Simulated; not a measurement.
# Ga3ReB3: what a guessed cell relaxes into

Aim: relax a trial structure of Ga3ReB3 and see where it ends.

Computed with an electronic-structure code (DFT PBE, scalar-relativistic, plane waves, PAW, unless a step's input says otherwise).

## (1) The starting structure

It takes space group Pm-3m (No. 221, cubic). Conventional cell: a = 4.617 Å, b = 4.617 Å, c = 4.617 Å, α = 90.00°, β = 90.00°, γ = 90.00°. Around Ga (site symmetry 4/mmm) lie 2 Re at 2.31 Å and 4 B at 2.31 Å. Around Re (site symmetry m-3m) lie 6 Ga at 2.31 Å. Around B (site symmetry 4/mmm) lie 4 Ga at 2.31 Å.

Structure file:

```cif
data_structure
_symmetry_space_group_name_H-M 'P 1'
_symmetry_Int_Tables_number 1
_cell_length_a 4.6169
_cell_length_b 4.6169
_cell_length_c 4.6169
_cell_angle_alpha 90.000
_cell_angle_beta 90.000
_cell_angle_gamma 90.000
_cell_volume 98.42
loop_
_atom_site_label
_atom_site_type_symbol
_atom_site_fract_x
_atom_site_fract_y
_atom_site_fract_z
_atom_site_occupancy
Ga1 Ga 0.50000 0.00000 0.00000 1
Ga2 Ga 0.00000 0.50000 0.00000 1
Ga3 Ga 0.00000 0.00000 0.50000 1
Re1 Re 0.00000 0.00000 0.00000 1
B1 B 0.00000 0.50000 0.50000 1
B2 B 0.50000 0.00000 0.50000 1
B3 B 0.50000 0.50000 0.00000 1
```

Recipe of the guess: species swapped into a database cell of Ca3PCl3 (Pm-3m, No. 221), with Ga on the Ca sites, Re on the P sites and B on the Cl sites. Lengths come from tabulated atomic sizes and are only a guess.

## (2) The guess as it stands, on a coarse mesh

input.yaml reads:

```yaml
crystal:
  lattice:
    - [4.61694189, 0.0, 0.0]
    - [0.0, 4.61694189, 0.0]
    - [0.0, 0.0, 4.61694189]
  atoms:
    - { symbol: Ga, position: [0.5, 0.0, 0.0] }
    - { symbol: Ga, position: [0.0, 0.5, 0.0] }
    - { symbol: Ga, position: [0.0, 0.0, 0.5] }
    - { symbol: Re, position: [0.0, 0.0, 0.0] }
    - { symbol: B, position: [0.0, 0.5, 0.5] }
    - { symbol: B, position: [0.5, 0.0, 0.5] }
    - { symbol: B, position: [0.5, 0.5, 0.0] }
basis:
  ecutwfc: 420
kpoints:
  mp_grid: { grid: [4, 4, 4] }
hamiltonian:
  xc: pbe
scf:
  occupations: { method: gaussian, width: 0.1 }
  lower_state_search: "off"
output:
  forces: true
  stress: true
  eigenvalues: true
```

Started as:

```
$ dft run input.yaml --threads 1 --pin off --max-ram 2048MiB --backend cpu --events-out ev --progress --plain --runs-dir out
```

Log, cut to the lines that bear on the results:

```text
[...]
SCF converged after 7 iterations
Free energy (F): -22671.656569 eV
[...]
E sigma→0 (E₀):  -22671.651025 eV
Entropy (-TS):   -0.011088 eV (-1.584 meV/atom)
Fermi energy:    11.027159 eV
[...]
--- Forces (eV/Å), atoms counted from 1 ---
  atom   1  Ga     0.00000000    -0.00000000     0.00000000
  atom   2  Ga     0.00000000     0.00000000     0.00000000
  atom   3  Ga     0.00000000     0.00000000    -0.00000000
  atom   4  Re    -0.00000000     0.00000000     0.00000000
  atom   5  B      0.00000000    -0.00000000     0.00000000
  atom   6  B     -0.00000000    -0.00000000     0.00000000
  atom   7  B      0.00000000    -0.00000000    -0.00000000
[...]
--- Stress (GPa, compression-positive) ---
       21.572093       0.000000       0.000000
        0.000000      21.572093       0.000000
        0.000000       0.000000      21.572093
  P = ⅓ Tr σ = 21.5721 GPa (215.721 kbar)
--- Band table (eV; the first three rows and the last of 10) ---
[...]
```

Run time: 2.1 s. Hardware: 1 thread of Intel Xeon Platinum 8488C (Sapphire Rapids), shared host; peak memory 0.5 GiB.

Read-out: pressure 21.6 GPa, largest force 0.00 eV/Å, gap on this mesh none (metal). A cheap, loose relaxation comes first.

## (3) Coarse relaxation

input.yaml: that of step 2 with these lines changed.

```diff
@@ -26 +26,6 @@
   eigenvalues: true
+relax:
+  adjacent_minimum: "off"
+  f_tol: 0.04
+  max_steps: 70
+  cell: { stress_tol: 0.4 }
```

Started as:

```
$ dft run input.yaml --threads 1 --pin off --max-ram 2048MiB --backend cpu --events-out ev --progress --plain --runs-dir out
```

Log:

```text
Warning: RAYON_NUM_THREADS=1 ignored (pool sized by the plan → 1); use --threads N
Engine: dft, x86_64-unknown-linux-gnu
Pseudopotentials: kind: paw
Pseudopotential: Ga, paw, valence charge 13, recommended cutoff 420 eV (normal), Ga.paw
Pseudopotential: Re, paw, valence charge 15, recommended cutoff 420 eV (normal), Re.paw
Pseudopotential: B, paw, valence charge 3, recommended cutoff 420 eV (normal), B.paw
Functional definition: PBE
  parameter kappa = 0.804
  parameter beta = 0.06672455060314922
  exchange = pbe_x(kappa = kappa, mu = beta*pi^2/3)
  correlation = pbe_c(beta = beta)
Crystal: 7 atoms, lattice volume = 98.415 Å³
Basis set: ecut = 420 eV, 1935 PW (Γ), exchange–correlation on 64×64×64 points (8 copies of the dense FFT grid, shifted against one another)
Bands: 39, of which v1, the nominal top of the filled ones, is band 32 counted from 1 (31 counted from 0)
Symmetry: 48 space group operations
Space group: Pm-3m (ITA 221), of the structure as read, at distance tolerance 4.6e-5 Å
k-points: 10 of 64
Non-local potential: Ga, projectors of the file, l = 0: 2, l = 1: 2, l = 2: 3, l = 3: 1
Non-local potential: Re, projectors of the file, l = 0: 3, l = 1: 2, l = 2: 2, l = 3: 1
Non-local potential: B, projectors of the file, l = 0: 2, l = 1: 2, l = 2: 1
PAW form: soft (Blöchl's): semilocal exchange-correlation on the pseudo side does not see the compensation charge
PAW one-centre angular grid: Ga, 590 points (default); XC on 64 Gauss nodes
PAW one-centre angular grid: Re, 590 points (default); XC on 64 Gauss nodes
PAW one-centre angular grid: B, 110 points (default); XC on 64 Gauss nodes
Initial density: superposition of atomic densities (neutral atoms: chi_scale 0, normalization atom), corrected by the library's trained network
Initial wavefunctions: pseudopotential atomic-orbital guess
Functional: x = pbe(κ = 0.804, μ = 0.2195149727645171), c = pbe(β = 0.06672455060314922)
SCF iter   1: F=—  HF=-22671.670039 eV  |F-HF|=—  |Δ(HF+E_count)|=         —  Δρ=6.16e-3  dr2=1.07e-1  ethr=1.77e-3  ⟨swp⟩=5.9  Hψ=1412  notcnv=0
preconditioner: auto → Resta (q_TF=auto, 2.533 Å⁻¹)  ε∞=6.4  [insulator: Δε(μ)=0.138 eV  Ē_g=11.977 eV  σ=0.100 eV  W_gap=0.64  n_scr=26 (ndim 8)  ℏωp=27.8 eV  f_vac=0.001  D(μ)=2.73/eV (n_scr^D=18)  ε∞_Penn≈6.4]
SCF iter   2: F=—  HF=-22671.660077 eV  |F-HF|=—  |Δ(HF+E_count)|=   9.96e-3  Δρ=3.24e-3  dr2=2.87e-2  ethr=1.70e-4  ⟨swp⟩=1.0  Hψ=470  notcnv=0
SCF iter   3: F=—  HF=-22671.656796 eV  |F-HF|=—  |Δ(HF+E_count)|=   3.28e-3  Δρ=7.49e-4  dr2=4.75e-4  ethr=4.56e-5  ⟨swp⟩=2.0  Hψ=417  notcnv=0
SCF iter   4: F=—  HF=-22671.656578 eV  |F-HF|=—  |Δ(HF+E_count)|=   2.18e-4  Δρ=3.40e-4  dr2=1.27e-4  ethr=7.54e-7  ⟨swp⟩=2.0  Hψ=648  notcnv=0
SCF iter   5: F=—  HF=-22671.656554 eV  |F-HF|=—  |Δ(HF+E_count)|=   2.36e-5  Δρ=1.58e-4  dr2=2.76e-5  ethr=2.02e-7  ⟨swp⟩=2.1  Hψ=606  notcnv=0
SCF iter   6: F=—  HF=-22671.656569 eV  |F-HF|=—  |Δ(HF+E_count)|=   1.52e-5  Δρ=3.79e-5  dr2=1.91e-6  ethr=4.38e-8  ⟨swp⟩=2.0  Hψ=640  notcnv=0
SCF iter   7: F=-22671.656569 eV  HF=-22671.656569 eV  |F-HF|=2.34e-8  |Δ(HF+E_count)|=   2.04e-7  Δρ=5.79e-6  dr2=5.39e-8  ethr=1.59e-10  ⟨swp⟩=7.6  Hψ=1978  notcnv=0
SCF 1 converged in 7 iterations: F = -22671.656569 eV  dr2 = 5.39e-8
relax step   1: F+E_penalty+E_count = -22671.65656883 eV  Δ(F+E_penalty+E_count) = +0.000e0 eV  max|allowed force component| = 1.989e-29 eV/Å  Δτ_max = 0.0000 Å  P = +21.572 GPa  Ω = 98.415 Å³  (7 SCF iters, dr2 threshold 1.00e-7 eV, accepted)
Crystal: 7 atoms, lattice volume = 113.270 Å³
Basis set: ecut = 420 eV, 2205 PW (Γ), exchange–correlation on 64×64×64 points (8 copies of the dense FFT grid, shifted against one another)
Initial density: handed on by an earlier stage of this run
Initial wavefunctions: those handed on with the density
iter 1 solved again at ethr=1.40e-3 eV; its pass at ethr=3.10e-3 eV (dr2=8.81e-1 eV) is discarded
SCF iter   1: F=—  HF=-22672.820738 eV  |F-HF|=—  |Δ(HF+E_count)|=         —  Δρ=1.65e-2  dr2=8.76e-1  ethr=1.40e-3  ⟨swp⟩=1.0  Hψ=2200  notcnv=0
preconditioner: auto → Resta (q_TF=auto, 2.474 Å⁻¹)  ε∞=6.0  [insulator: Δε(μ)=0.217 eV  Ē_g=11.557 eV  σ=0.100 eV  W_gap=0.81  n_scr=26 (ndim 8)  ℏωp=25.9 eV  f_vac=0.004  D(μ)=2.04/eV (n_scr^D=6)  ε∞_Penn≈6.0]
SCF iter   2: F=—  HF=-22672.736581 eV  |F-HF|=—  |Δ(HF+E_count)|=   8.42e-2  Δρ=8.31e-3  dr2=2.28e-1  ethr=1.39e-3  ⟨swp⟩=1.6  Hψ=402  notcnv=0
SCF iter   3: F=—  HF=-22672.715002 eV  |F-HF|=—  |Δ(HF+E_count)|=   2.16e-2  Δρ=2.13e-3  dr2=3.84e-3  ethr=3.62e-4  ⟨swp⟩=2.8  Hψ=662  notcnv=0
SCF iter   4: F=—  HF=-22672.711796 eV  |F-HF|=—  |Δ(HF+E_count)|=   3.21e-3  Δρ=9.96e-4  dr2=1.34e-3  ethr=6.10e-6  ⟨swp⟩=2.3  Hψ=737  notcnv=0  defer=1
SCF iter   5: F=—  HF=-22672.711895 eV  |F-HF|=—  |Δ(HF+E_count)|=   9.89e-5  Δρ=6.60e-4  dr2=1.13e-3  ethr=2.12e-6  ⟨swp⟩=2.0  Hψ=689  notcnv=0  defer=1
SCF iter   6: F=—  HF=-22672.711753 eV  |F-HF|=—  |Δ(HF+E_count)|=   1.42e-4  Δρ=1.74e-4  dr2=9.11e-5  ethr=1.80e-6  ⟨swp⟩=2.0  Hψ=425  notcnv=0  defer=1
SCF iter   7: F=—  HF=-22672.711780 eV  |F-HF|=—  |Δ(HF+E_count)|=   2.73e-5  Δρ=2.89e-5  dr2=2.95e-6  ethr=1.45e-7  ⟨swp⟩=2.0  Hψ=460  notcnv=0  defer=1
SCF iter   8: F=-22672.711781 eV  HF=-22672.711781 eV  |F-HF|=1.26e-7  |Δ(HF+E_count)|=   4.33e-7  Δρ=1.15e-5  dr2=2.48e-7  ethr=1.11e-9  ⟨swp⟩=8.9  Hψ=1846  notcnv=0
SCF 2 converged in 8 iterations: F = -22672.711781 eV  dr2 = 2.48e-7
relax step   2: F+E_penalty+E_count = -22672.71178055 eV  Δ(F+E_penalty+E_count) = -1.055e0 eV  max|allowed force component| = 4.505e-30 eV/Å  Δτ_max = 0.0000 Å  P = +3.378 GPa  Ω = 113.270 Å³  energy of the carried Pulay correction = -9.336e-3 eV  (8 SCF iters, dr2 threshold 7.00e-7 eV, accepted)
Crystal: 7 atoms, lattice volume = 116.532 Å³
Basis set: ecut = 420 eV, 2301 PW (Γ), exchange–correlation on 64×64×64 points (8 copies of the dense FFT grid, shifted against one another)
iter 1 solved again at ethr=5.35e-5 eV; its pass at ethr=3.10e-3 eV (dr2=3.37e-2 eV) is discarded
SCF iter   1: F=—  HF=-22672.754478 eV  |F-HF|=—  |Δ(HF+E_count)|=         —  Δρ=3.07e-3  dr2=3.39e-2  ethr=5.35e-5  ⟨swp⟩=1.2  Hψ=2032  notcnv=0
preconditioner: auto → Resta (q_TF=auto, 2.462 Å⁻¹)  ε∞=6.1  [insulator: Δε(μ)=0.399 eV  Ē_g=11.323 eV  σ=0.100 eV  W_gap=0.94  n_scr=26 (ndim 8)  ℏωp=25.5 eV  f_vac=0.009  D(μ)=1.93/eV (n_scr^D=6)  ε∞_Penn≈6.1]
SCF iter   2: F=—  HF=-22672.751521 eV  |F-HF|=—  |Δ(HF+E_count)|=   2.96e-3  Δρ=1.47e-3  dr2=7.91e-3  ethr=5.35e-5  ⟨swp⟩=1.1  Hψ=415  notcnv=0
SCF iter   3: F=—  HF=-22672.751168 eV  |F-HF|=—  |Δ(HF+E_count)|=   3.53e-4  Δρ=8.17e-4  dr2=4.60e-4  ethr=1.26e-5  ⟨swp⟩=2.0  Hψ=664  notcnv=0
SCF iter   4: F=—  HF=-22672.750511 eV  |F-HF|=—  |Δ(HF+E_count)|=   6.57e-4  Δρ=2.58e-4  dr2=7.46e-5  ethr=7.31e-7  ⟨swp⟩=2.0  Hψ=656  notcnv=0
SCF iter   5: F=—  HF=-22672.750529 eV  |F-HF|=—  |Δ(HF+E_count)|=   1.86e-5  Δρ=1.66e-4  dr2=2.95e-5  ethr=1.18e-7  ⟨swp⟩=3.0  Hψ=884  notcnv=0
SCF iter   6: F=—  HF=-22672.750513 eV  |F-HF|=—  |Δ(HF+E_count)|=   1.64e-5  Δρ=2.65e-5  dr2=1.79e-6  ethr=4.68e-8  ⟨swp⟩=2.4  Hψ=653  notcnv=0
SCF iter   7: F=-22672.750512 eV  HF=-22672.750512 eV  |F-HF|=1.14e-7  |Δ(HF+E_count)|=   4.92e-7  Δρ=7.11e-6  dr2=1.55e-7  ethr=1.11e-9  ⟨swp⟩=6.3  Hψ=1757  notcnv=0
SCF 3 converged in 7 iterations: F = -22672.750512 eV  dr2 = 1.55e-7
relax step   3: F+E_penalty+E_count = -22672.75051216 eV  Δ(F+E_penalty+E_count) = -3.873e-2 eV  max|allowed force component| = 3.226e-30 eV/Å  Δτ_max = 0.0000 Å  P = +0.675 GPa  Ω = 116.532 Å³  energy of the carried Pulay correction = -1.121e-2 eV  (7 SCF iters, dr2 threshold 7.00e-7 eV, accepted)
Crystal: 7 atoms, lattice volume = 117.376 Å³
iter 1 solved again at ethr=3.88e-6 eV; its pass at ethr=3.10e-3 eV (dr2=2.44e-3 eV) is discarded
SCF iter   1: F=—  HF=-22672.752109 eV  |F-HF|=—  |Δ(HF+E_count)|=         —  Δρ=7.46e-4  dr2=2.02e-3  ethr=3.88e-6  ⟨swp⟩=2.0  Hψ=1792  notcnv=0
preconditioner: auto → Resta (q_TF=auto, 2.460 Å⁻¹)  ε∞=6.1  [insulator: Δε(μ)=0.400 eV  Ē_g=11.284 eV  σ=0.100 eV  W_gap=0.96  n_scr=26 (ndim 8)  ℏωp=25.4 eV  f_vac=0.010  D(μ)=1.96/eV (n_scr^D=6)  ε∞_Penn≈6.1]
SCF iter   2: F=—  HF=-22672.751938 eV  |F-HF|=—  |Δ(HF+E_count)|=   1.71e-4  Δρ=3.79e-4  dr2=5.20e-4  ethr=3.21e-6  ⟨swp⟩=1.0  Hψ=390  notcnv=0
SCF iter   3: F=—  HF=-22672.751905 eV  |F-HF|=—  |Δ(HF+E_count)|=   3.32e-5  Δρ=7.99e-5  dr2=9.28e-6  ethr=8.25e-7  ⟨swp⟩=2.0  Hψ=454  notcnv=0
SCF iter   4: F=—  HF=-22672.751905 eV  |F-HF|=—  |Δ(HF+E_count)|=   1.23e-7  Δρ=4.16e-5  dr2=2.70e-6  ethr=1.47e-8  ⟨swp⟩=2.0  Hψ=669  notcnv=0
SCF iter   5: F=—  HF=-22672.751904 eV  |F-HF|=—  |Δ(HF+E_count)|=   6.20e-7  Δρ=2.08e-5  dr2=1.31e-6  ethr=4.29e-9  ⟨swp⟩=2.0  Hψ=694  notcnv=0
SCF iter   6: F=-22672.751904 eV  HF=-22672.751904 eV  |F-HF|=1.54e-8  |Δ(HF+E_count)|=   1.48e-7  Δρ=4.83e-6  dr2=7.25e-8  ethr=1.11e-9  ⟨swp⟩=4.8  Hψ=1538  notcnv=0
SCF 4 converged in 6 iterations: F = -22672.751904 eV  dr2 = 7.25e-8
relax step   4: F+E_penalty+E_count = -22672.75190412 eV  Δ(F+E_penalty+E_count) = -1.392e-3 eV  max|allowed force component| = 4.325e-30 eV/Å  Δτ_max = 0.0000 Å  P = +0.038 GPa  Ω = 117.376 Å³  energy of the carried Pulay correction = -1.169e-2 eV  (6 SCF iters, dr2 threshold 7.00e-7 eV, accepted)
Basis set: ecut = 420 eV, 2301 PW (Γ), exchange–correlation on 72×72×72 points (8 copies of the dense FFT grid, shifted against one another)
Initial wavefunctions: pseudopotential atomic-orbital guess (no wavefunctions were taken with the density)
iter 1 solved again at ethr=2.29e-7 eV; its pass at ethr=3.10e-3 eV (dr2=1.44e-4 eV) is discarded
SCF iter   1: F=—  HF=-22672.751113 eV  |F-HF|=—  |Δ(HF+E_count)|=         —  Δρ=1.50e-3  dr2=8.20e-5  ethr=2.29e-7  ⟨swp⟩=3.2  Hψ=2382  notcnv=0
preconditioner: auto → LDOS  [insulator: Δε(μ)=0.391 eV  Ē_g=11.279 eV  σ=0.100 eV  W_gap=0.95  n_scr=26 (ndim 8)  ℏωp=25.4 eV  f_vac=0.011  D(μ)=1.95/eV (n_scr^D=6)  ε∞_Penn≈6.1  β→1.0]
SCF iter   2: F=—  HF=-22672.768380 eV  |F-HF|=—  |Δ(HF+E_count)|=   1.73e-2  Δρ=7.39e-5  dr2=1.30e-5  ethr=1.30e-7  ⟨swp⟩=2.7  Hψ=719  notcnv=0
SCF iter   3: F=—  HF=-22672.768393 eV  |F-HF|=—  |Δ(HF+E_count)|=   1.22e-5  Δρ=2.58e-5  dr2=1.40e-6  ethr=2.06e-8  ⟨swp⟩=2.0  Hψ=509  notcnv=0
SCF iter   4: F=—  HF=-22672.768388 eV  |F-HF|=—  |Δ(HF+E_count)|=   4.79e-6  Δρ=2.36e-5  dr2=1.39e-6  ethr=2.23e-9  ⟨swp⟩=2.0  Hψ=667  notcnv=0
SCF iter   5: F=—  HF=-22672.768388 eV  |F-HF|=—  |Δ(HF+E_count)|=   2.31e-7  Δρ=5.31e-6  dr2=3.51e-8  ethr=2.20e-9  ⟨swp⟩=2.0  Hψ=664  notcnv=0
SCF iter   6: F=—  HF=-22672.768388 eV  |F-HF|=—  |Δ(HF+E_count)|=   3.41e-9  Δρ=2.21e-6  dr2=7.18e-9  ethr=5.57e-11  ⟨swp⟩=2.0  Hψ=658  notcnv=0
SCF iter   7: F=-22672.768388 eV  HF=-22672.768388 eV  |F-HF|=1.56e-10  |Δ(HF+E_count)|=   2.62e-9  Δρ=2.45e-7  dr2=5.56e-11  ethr=7.11e-12  ⟨swp⟩=4.0  Hψ=1327  notcnv=0
SCF 5 converged in 7 iterations: F = -22672.768388 eV  dr2 = 5.56e-11
relax step   5: F+E_penalty+E_count = -22672.76838766 eV  Δ(F+E_penalty+E_count) = -1.648e-2 eV  max|allowed force component| = 2.125e-30 eV/Å  Δτ_max = 0.0000 Å  P = +0.159 GPa  Ω = 117.376 Å³  stress off target by 1.59e-1 GPa  SCF on the basis re-selected at this cell (its energy is not comparable with the rows above)  (7 SCF iters)
basis re-selected at this cell: Δ(F+E_penalty+E_count) = -1.648e-2 eV, ΔP = +0.121 GPa vs the last step (what re-selecting the basis moved, of the pressure what is left beyond the Pulay correction that the steps carried, after the strain that the cell walked since its last selection, with what the two solves' SCF thresholds leave and, on support functions, any second-order correction that the steps lacked; it is no measure of the basis error at this ecutwfc). The dense FFT grid was sized anew with the basis: this SCF ran on 36×36×36 points, the steps before it on 32×32×32, so part of this shift can come from that change (see relax.cell in the input reference). This SCF's stress stands 1.59e-1 GPa from its target on what of the cell is left free (relax.cell.stress_tol is 4.00e-1 GPa) and its largest allowed force component is 2.12e-30 eV/Å (relax.f_tol is 4.00e-2 eV/Å): within both
SCF converged after 7 iterations
Free energy (F): -22672.768388 eV
Harris-Foulkes:  -22672.768388 eV  (|F-HF|=1.56e-10)
Internal energy: -22672.758637 eV  (E = F + TS)
E sigma→0 (E₀):  -22672.763512 eV
Entropy (-TS):   -0.009750 eV (-1.393 meV/atom)
Fermi energy:    8.593278 eV
--- Per-component energies (eV) ---
  E_band       = -403.825670
  E_kinetic    = 994.187565
  E_local      = -8515.058135  (includes V_loc(G=0)·N_el)
  E_nonlocal   = 1369.525405
  E_hartree    = 3849.641692
  E_xc         = -695.114519
  E_vxc        = -575.884659  (∫ρ·V_xc dr)
  E_paw        = -14856.101950  (= ΣΔE_a)
  E_vpaw       = -1375.878989  (= ΣTr[D̂ρ^β])
  E_aug_tail   = -0.000413  (compensation charges beyond the density's cutoff)
  E_ewald      = -4819.838283
  E_smearing   = -0.009750  (= −TS)
  E_closure    = 0.000000  (closes the sum)
  Σ components = -22672.768388   (vs F -22672.768388, Δ=0.00e0)
--- Forces (eV/Å), atoms counted from 1 ---
  atom   1  Ga     0.00000000     0.00000000     0.00000000
  atom   2  Ga    -0.00000000    -0.00000000     0.00000000
  atom   3  Ga     0.00000000     0.00000000     0.00000000
  atom   4  Re     0.00000000    -0.00000000    -0.00000000
  atom   5  B      0.00000000     0.00000000    -0.00000000
  atom   6  B     -0.00000000     0.00000000    -0.00000000
  atom   7  B     -0.00000000    -0.00000000    -0.00000000
  max |Σ_I F_I| component: 3.53e-30 eV/Å
--- Stress (GPa, compression-positive) ---
        0.159319       0.000000      -0.000000
        0.000000       0.159319       0.000000
       -0.000000       0.000000       0.159319
  P = ⅓ Tr σ = 0.1593 GPa (1.593 kbar)
--- Band table (eV; the first three rows and the last of 10) ---
  k-point 0: bands = ["-70.6746", "-32.6891", "-32.6891", "-32.6891", "-6.1744", "-6.1353", "-6.1353", "-6.0905", "-6.0905", "-6.0710", "-6.0710", "-6.0710", "-5.9636", "-5.9636", "-5.9636", "-5.9626", "-5.9082", "-5.9082", "-5.9082", "-2.1801", "1.6137", "1.6137", "4.7401", "4.7401", "4.7401", "6.1204", "6.1204", "6.3084", "7.2389", "7.2389", "7.2389", "7.6844", "7.6844", "7.6844", "10.2382", "10.2382", "10.2382", "12.3390", "12.3390"]
  k-point 1: bands = ["-70.6746", "-32.6918", "-32.6891", "-32.6891", "-6.1633", "-6.1341", "-6.0961", "-6.0834", "-6.0734", "-6.0687", "-6.0461", "-6.0461", "-5.9767", "-5.9658", "-5.9648", "-5.9648", "-5.9284", "-5.9284", "-5.9082", "-1.8137", "0.8106", "1.9017", "4.5181", "4.5603", "4.9065", "4.9065", "6.2026", "6.3888", "6.3888", "7.7015", "7.9119", "8.7093", "8.7093", "8.7711", "8.9402", "10.0269", "10.0269", "11.0762", "11.9296"]
  k-point 2: bands = ["-70.6746", "-32.6945", "-32.6891", "-32.6891", "-6.1603", "-6.1333", "-6.0833", "-6.0661", "-6.0470", "-6.0424", "-6.0015", "-6.0015", "-5.9998", "-5.9727", "-5.9727", "-5.9680", "-5.9616", "-5.9616", "-5.9081", "-1.0198", "-0.3685", "2.4997", "3.3105", "4.9596", "5.1800", "5.1800", "5.8450", "5.8450", "6.4331", "6.9332", "7.7188", "9.2627", "9.2627", "9.8595", "9.8705", "10.2900", "10.2900", "10.6746", "10.9729"]
  k-point 9: bands = ["-70.6745", "-32.6947", "-32.6947", "-32.6947", "-6.0578", "-6.0578", "-6.0578", "-6.0387", "-6.0387", "-6.0387", "-6.0104", "-5.9943", "-5.9943", "-5.9943", "-5.9540", "-5.9540", "-5.9343", "-5.9343", "-5.9343", "1.5443", "1.5443", "1.5443", "1.8793", "1.8793", "1.8793", "3.7165", "6.0475", "6.0475", "6.3418", "8.0976", "8.0976", "8.0976", "10.2388", "10.2388", "10.2388", "11.2583", "11.2583", "13.6466", "13.6466"]
--- Relaxed structure (4 steps of the walk, 4 accepted, 1 SCFs on fresh bases) ---
  F+E_penalty+E_count = -22672.76838766 eV   max|allowed force component| = 2.125e-30 eV/Å   (the final SCF, on the basis selected at the relaxed cell)
  cell:  # Å, volume = 117.3764 Å³
    - [4.896212123651466, -1.0259087763656484e-33, -2.311115933264683e-33]
    - [-2.3098620726238057e-33, 4.896212123651466, 0.0]
    - [-1.79753461476142e-33, 0.0, 4.896212123651466]
  atoms:
    - { symbol: Ga, position: [0.5, 6.498477698266605e-38, -1.9398440870823328e-39] }
    - { symbol: Ga, position: [-1.8234534437206306e-37, 0.5, -1.9398440882666736e-39] }
    - { symbol: Ga, position: [-1.416086184973839e-37, -1.5227776098640344e-37, 0.5] }
    - { symbol: Re, position: [-1.9398440876650547e-38, -1.6488674761102919e-38, -1.5518752716013344e-38] }
    - { symbol: B, position: [-1.9398440903473822e-38, 0.5, 0.5] }
    - { symbol: B, position: [0.5, -6.401485494774187e-38, 0.5] }
    - { symbol: B, position: [0.5, 0.5, 2.5217973156574233e-38] }
```

It took 14 s on 1 thread of Intel Xeon Platinum 8488C (Sapphire Rapids), shared host; peak memory 0.54 GiB.

Relaxation path:

```
step  energy from step 1 (eV/cell)  largest force component (eV/Å)  pressure (GPa)  volume (Å³)
   1                        0.0000                          0.0000           21.57        98.42
   2                       -1.0552                          0.0000            3.38       113.27
   3                       -1.0939                          0.0000            0.68       116.53
   4                       -1.0953                          0.0000            0.04       117.38
   5                       -1.1118                          0.0000            0.16       117.38
```

Step 1 is the start. Step 5 repeats the geometry before it on a plane-wave basis chosen anew for that cell, so its energy need not be comparable with the rows above.

|  | before | after | change |
| --- | --- | --- | --- |
| a (Å) | 4.617 | 4.896 | +6.0 % |
| b (Å) | 4.617 | 4.896 | +6.0 % |
| c (Å) | 4.617 | 4.896 | +6.0 % |
| volume (Å³/atom) | 14.06 | 16.77 | +19.3 % |
| shortest distance (Å) | 2.308 | 2.448 | +6.0 % |
| space group (0.01 Å) | Pm-3m | Pm-3m | same |

The run keeps the 48 symmetry operations of the start, so it could not have lowered the symmetry.

[end of part 1 of 2]
